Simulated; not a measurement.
**C3H6SSi: geometry optimisation, by script**

What geometry does C3H6SSi take? The task is a geometry optimisation, for C3H6SSi.

Computed with an electronic-structure code, driven from Python. Level of theory: B3LYP/def2-SVP.

## (1) The structure

Bond lengths: Si1–C2 1.900 Å, C2–C3 1.501 Å, C3–C4 1.370 Å, C2–S5 1.843 Å, C4–S5 1.762 Å, Si1–H6 1.561 Å, Si1–H7 1.481 Å, Si1–H8 1.435 Å, C2–H9 1.143 Å, C3–H10 1.115 Å, C4–H11 1.025 Å. Angles (14 of 19 angles, heavy atoms first): Si1–C2–C3 112.6°, Si1–C2–S5 115.1°, C3–C2–S5 88.1°, C2–C3–C4 99.8°, C3–C4–S5 95.8°, C2–S5–C4 75.1°, Si1–C2–H9 109.3°, C3–C2–H9 116.6°, S5–C2–H9 114.0°, C2–Si1–H6 109.5°, C2–Si1–H7 112.6°, C2–Si1–H8 111.6°, C2–C3–H10 130.0°, C4–C3–H10 129.0°.

No structure file is read: the coordinates are typed or built in the script.

## (2) Script

The input, c3h6ssi.py:

```python
"""Geometry optimisation of C3H6SSi."""

import argparse
import itertools

import dft as az
from ase.data import atomic_numbers, covalent_radii
import numpy as np
import pandas as pd

parser = argparse.ArgumentParser(description="Geometry optimisation of C3H6SSi.")
parser.add_argument("--basis", default="def2-SVP", help="basis")
parser.add_argument("--xc", required=True, help="exchange-correlation functional")
args = parser.parse_args()

c3h6ssi = (
    az.Crystal.molecule()
    .atom("Si", [-1.5291, -0.1399, 0.6625])
    .atom("C", [0.2366, 0.496, 0.3685])
    .atom("C", [1.141, -0.5547, -0.2078])
    .atom("C", [1.5898, 0.1076, -1.3195])
    .atom("S", [0.47, 1.4611, -1.1838])
    .atom("H", [-2.4689, 1.0634, 0.9857])
    .atom("H", [-2.1055, -0.794, -0.5352])
    .atom("H", [-1.5905, -1.0305, 1.7863])
    .atom("H", [0.6072, 1.0309, 1.3079])
    .atom("H", [1.5128, -1.5057, 0.2409])
    .atom("H", [2.202, -0.1912, -2.085])
)

job = (
    c3h6ssi.calculation()
    .basis(gaussian=args.basis)
    .functional(args.xc)
)
symbols = [site.symbol for site in c3h6ssi.cartesian_sites]
start = np.array([site.position_ang for site in c3h6ssi.cartesian_sites], dtype=float)
def progress(event):
    if event["event"] == "relax_step":
        row = event["data"]
        print(f"step {row['step']:3d}  E = {row['lagrangian_ev']:.6f} eV  largest force component {row['allowed_force_max_ev_ang']:.4f} eV/A")


summary = job.relax(force_tolerance=0.01).session().plan().execute(on_event=progress).report
end = np.array(summary["positions_ang"])

for key in ("converged", "free_energy_ev", "reference_energy_ev", "n_frozen", "n_occupied", "n_virtual"):
    print(f"{key:22s} {summary[key]}")

# pairs closer than 1.2 times the sum of covalent radii, before or after
radius = [covalent_radii[atomic_numbers[s]] for s in symbols]
span = lambda where, i, j: np.linalg.norm(where[i] - where[j])
bonded = [(i, j) for i, j in itertools.combinations(range(len(symbols)), 2) if min(span(start, i, j), span(end, i, j)) < 1.2 * (radius[i] + radius[j])]
print("pair        before    after (A)")
for i, j in bonded:
    print(f"{symbols[i]}{i}-{symbols[j]}{j}".ljust(10), f"{span(start, i, j):8.4f} {span(end, i, j):8.4f}")
for first, second in list(itertools.combinations(bonded, 2)):
    shared = set(first) & set(second)
    if shared and symbols[(j := shared.pop())] != "H":
        i, k = sorted((set(first) | set(second)) - {j})
        u, v = end[i] - end[j], end[k] - end[j]
        angle = np.degrees(np.arccos(np.clip(u @ v / np.linalg.norm(u) / np.linalg.norm(v), -1, 1)))
        print(f"final angle {symbols[i]}{i}-{symbols[j]}{j}-{symbols[k]}{k}: {angle:.2f} deg")

charges = summary["charge_distribution"]
table = pd.DataFrame({"atom": symbols, "mulliken": charges["mulliken_charges_e"], "lowdin": charges["lowdin_charges_e"]})
print(table.round(3).to_string())
print("dipole (e A):", np.round(charges["dipole_moment_e_ang"], 4) + 0.0)
```

## (3) The input behind the calls

The engine receives this input:

```yaml
crystal:
  periodic: [false, false, false]
  atoms:
    - { symbol: Si, position_ang: [-1.5291, -0.1399, 0.6625] }
    - { symbol: C, position_ang: [0.2366, 0.496, 0.3685] }
    - { symbol: C, position_ang: [1.141, -0.5547, -0.2078] }
    - { symbol: C, position_ang: [1.5898, 0.1076, -1.3195] }
    - { symbol: S, position_ang: [0.47, 1.4611, -1.1838] }
    - { symbol: H, position_ang: [-2.4689, 1.0634, 0.9857] }
    - { symbol: H, position_ang: [-2.1055, -0.794, -0.5352] }
    - { symbol: H, position_ang: [-1.5905, -1.0305, 1.7863] }
    - { symbol: H, position_ang: [0.6072, 1.0309, 1.3079] }
    - { symbol: H, position_ang: [1.5128, -1.5057, 0.2409] }
    - { symbol: H, position_ang: [2.202, -0.1912, -2.085] }
basis:
  gaussian:
    orbitals: def2-SVP
hamiltonian:
  xc: b3lyp
relax:
  f_tol: 0.01
```

## (4) Running it

On the command line:

```
> python c3h6ssi.py --xc b3lyp
```

The program printed:

```text
step   1  E = -21912.619029 eV  largest force component 2.7509 eV/A
step   2  E = -21912.778212 eV  largest force component 3.1798 eV/A
step   3  E = -21912.948723 eV  largest force component 2.2570 eV/A
step   4  E = -21912.938281 eV  largest force component 1.3454 eV/A
step   5  E = -21912.993041 eV  largest force component 0.9890 eV/A
step   6  E = -21913.009646 eV  largest force component 0.1586 eV/A
step   7  E = -21913.010071 eV  largest force component 0.1263 eV/A
step   8  E = -21913.013100 eV  largest force component 0.0561 eV/A
step   9  E = -21913.013326 eV  largest force component 0.0810 eV/A
step  10  E = -21913.013543 eV  largest force component 0.0204 eV/A
step  11  E = -21913.013617 eV  largest force component 0.0180 eV/A
step  12  E = -21913.013618 eV  largest force component 0.0101 eV/A
step  13  E = -21913.013644 eV  largest force component 0.0019 eV/A
converged              True
free_energy_ev         -21913.013900617174
reference_energy_ev    -21913.013900617174
n_frozen               0
n_occupied             [27, 27]
n_virtual              [81, 81]
pair        before    after (A)
Si0-C1       1.8996   1.9021
Si0-H5       1.5606   1.4918
Si0-H6       1.4814   1.4880
Si0-H7       1.4352   1.4950
C1-C2        1.5013   1.5068
C1-S4        1.8427   1.8847
C1-H8        1.1428   1.1032
C2-C3        1.3696   1.3463
C2-H9        1.1153   1.0925
C3-S4        1.7619   1.7816
C3-H10       1.0247   1.0915
final angle C1-Si0-H5: 109.86 deg
final angle C1-Si0-H6: 109.60 deg
final angle C1-Si0-H7: 109.15 deg
final angle Si0-C1-C2: 116.44 deg
final angle Si0-C1-S4: 111.37 deg
final angle Si0-C1-H8: 111.95 deg
final angle H5-Si0-H6: 110.34 deg
final angle H5-Si0-H7: 108.43 deg
final angle H6-Si0-H7: 109.44 deg
final angle C2-C1-S4: 88.54 deg
final angle C2-C1-H8: 115.50 deg
final angle C1-C2-C3: 99.95 deg
final angle C1-C2-H9: 128.79 deg
final angle S4-C1-H8: 110.75 deg
final angle C1-S4-C3: 73.19 deg
final angle C3-C2-H9: 131.23 deg
final angle C2-C3-S4: 98.28 deg
final angle C2-C3-H10: 134.35 deg
final angle S4-C3-H10: 127.37 deg
   atom  mulliken  lowdin
0    Si     0.472   0.346
1     C    -0.247  -0.214
2     C    -0.046  -0.108
3     C    -0.024  -0.147
4     S    -0.019   0.350
5     H    -0.089  -0.084
6     H    -0.077  -0.076
7     H    -0.096  -0.088
8     H     0.085   0.015
9     H     0.012   0.011
10    H     0.030  -0.004
dipole (e A): [ 0.1214 -0.1598  0.1108]
```

Run time: 70 s. Hardware: 1 thread of Arm Neoverse V2, shared host; peak memory 0.35 GiB.

Lines on the test bed's own set-up are left out of the output.

A comment line of the script is reworded here; the code is as run.

## (5) The run's own record

The report of the run holds:

```tsv
item	value
SCF cycles in all	112
orbitals	108
total energy (eV)	-21913.01390
```

## (6) Path of the relaxation

Step by step:

| step | E - E(step 1) (eV) | largest force component (eV/Å) |
| --- | --- | --- |
| 1 | 0.0000 | 2.7509 |
| 2 | -0.1592 | 3.1798 |
| 3 | -0.3297 | 2.2570 |
| 4 | -0.3193 | 1.3454 |
| 5 | -0.3740 | 0.9890 |
| 6 | -0.3906 | 0.1586 |
| 7 | -0.3910 | 0.1263 |
| 8 | -0.3941 | 0.0561 |
| 9 | -0.3943 | 0.0810 |
| 10 | -0.3945 | 0.0204 |
| 11 | -0.3946 | 0.0180 |
| 12 | -0.3946 | 0.0101 |
| 13 | -0.3946 | 0.0019 |

Step 1 is the start. Step 4 was tried and not accepted.

Before: Bond lengths: Si1–C2 1.900 Å, C2–C3 1.501 Å, C3–C4 1.370 Å, C2–S5 1.843 Å, C4–S5 1.762 Å, Si1–H6 1.561 Å, Si1–H7 1.481 Å, Si1–H8 1.435 Å, C2–H9 1.143 Å, C3–H10 1.115 Å, C4–H11 1.025 Å. Angles (14 of 19 angles, heavy atoms first): Si1–C2–C3 112.6°, Si1–C2–S5 115.1°, C3–C2–S5 88.1°, C2–C3–C4 99.8°, C3–C4–S5 95.8°, C2–S5–C4 75.1°, Si1–C2–H9 109.3°, C3–C2–H9 116.6°, S5–C2–H9 114.0°, C2–Si1–H6 109.5°, C2–Si1–H7 112.6°, C2–Si1–H8 111.6°, C2–C3–H10 130.0°, C4–C3–H10 129.0°.

After: Bond lengths: Si1–C2 1.902 Å, C2–C3 1.507 Å, C3–C4 1.346 Å, C2–S5 1.885 Å, C4–S5 1.782 Å, Si1–H6 1.492 Å, Si1–H7 1.488 Å, Si1–H8 1.495 Å, C2–H9 1.103 Å, C3–H10 1.092 Å, C4–H11 1.092 Å. Angles (14 of 19 angles, heavy atoms first): Si1–C2–C3 116.4°, Si1–C2–S5 111.4°, C3–C2–S5 88.5°, C2–C3–C4 100.0°, C3–C4–S5 98.3°, C2–S5–C4 73.2°, Si1–C2–H9 111.9°, C3–C2–H9 115.5°, S5–C2–H9 110.8°, C2–Si1–H6 109.9°, C2–Si1–H7 109.6°, C2–Si1–H8 109.1°, C2–C3–H10 128.8°, C4–C3–H10 131.2°.

## (7) Outcome

| quantity | value |
| --- | --- |
| total energy | -21913.0139 eV |
| dipole moment | 1.10 D |
| moves of the relaxation | 11 |
| energy gained | 0.395 eV |
| last largest force component | 0.0019 eV/Å |

What this shows: After 11 moves the largest shift is 0.175 Å, of atom 11 (H). Reading the output:
- The end point is the stationary point reached from this start; no frequency run checks that it is a minimum, and the basis set is modest.
- The Löwdin charges here are taken after orthogonalising the functions within each atom; they differ from plain Löwdin charges, and their signs can be unphysical.
